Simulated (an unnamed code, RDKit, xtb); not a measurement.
# C5H6FNO: which of the isomers drawn lies lowest?

Which of a sample of isomers of C5H6FNO is the most stable in the gas at 298.15 K, and what are its properties? The sample is small against all isomers, and the most stable one of this formula need not be in it.

Plan: many cheap relaxations first (GFN2-xTB), then density-functional screening, relaxation at PBE-D3(BJ)/def2-SVP, vibrations (at GFN2-xTB) and a final energy. The numbers are computed, not measured.

**1. Drawing up candidates**

Isomers were taken from a list of plausible structures; this is a sample, not all of them. That gives 14 candidates.

| label | SMILES | spin |
| --- | --- | --- |
| c140 | O=CN1CC=C(F)C1 | singlet |
| c169 | N[C@@H]1C=COC=C1F | singlet |
| c180 | NC(=O)/C=C1\C[C@@H]1F | singlet |
| c200 | C[C@H](F)C(=O)CC#N | singlet |
| c234 | CCO/C(F)=C/C#N | singlet |
| c386 | CCc1cc(F)no1 | singlet |
| c536 | C[C@H](F)c1cnco1 | singlet |
| c661 | C[C@]1(F)CC=NC1=O | singlet |
| c666 | N#C[C@@H]1CO[C@@H]1CF | singlet |
| c744 | C[C@@H]1C=C(F)C(=O)N1 | singlet |
| c769 | N#CCCO/C=C\F | singlet |
| c795 | C/N=C\[C@H](F)C=C=O | singlet |
| c854 | C=C(OC)[C@H](F)C#N | singlet |
| c855 | Cc1nocc1CF | singlet |

Candidates are built by distance geometry, with a force field where one applies, in up to four conformers (letters a to d).

Q: Predict the outcome of this search (final energies at CCSD(T)/def2-SVP + MP2/def2-TZVPP - MP2/def2-SVP).

| quantity | value |
| --- | --- |
| lowest structure found | C[C@@H]1C=C(F)C(=O)N1, singlet |
| next finalist | C[C@]1(F)CC=NC1=O, singlet, 3.6 kcal/mol higher in G |
| share at equilibrium, among the finalists | 99.8 % |

The search ends on `C[C@@H]1C=C(F)C(=O)N1`. Among the finalists first place is clear (3.6 kcal/mol); structures outside the list aren't covered. r2SCAN-D4/def2-SVP, PBE-D3(BJ)/def2-SVP, HF/def2-SVP and MP2/def2-SVP already put its bonding pattern lowest among the structures in one piece; GFN2-xTB favours the singlet C[C@H](F)c1cnco1 (c536a, not a finalist); HF/STO-3G favours the singlet C[C@H](F)c1cnco1. Lowest found is not proven lowest: the search is finite, and each finalist counts with one conformer. Only 14 drawn patterns were tried, so whole families of isomers are missing, and the result ranks this sample alone.
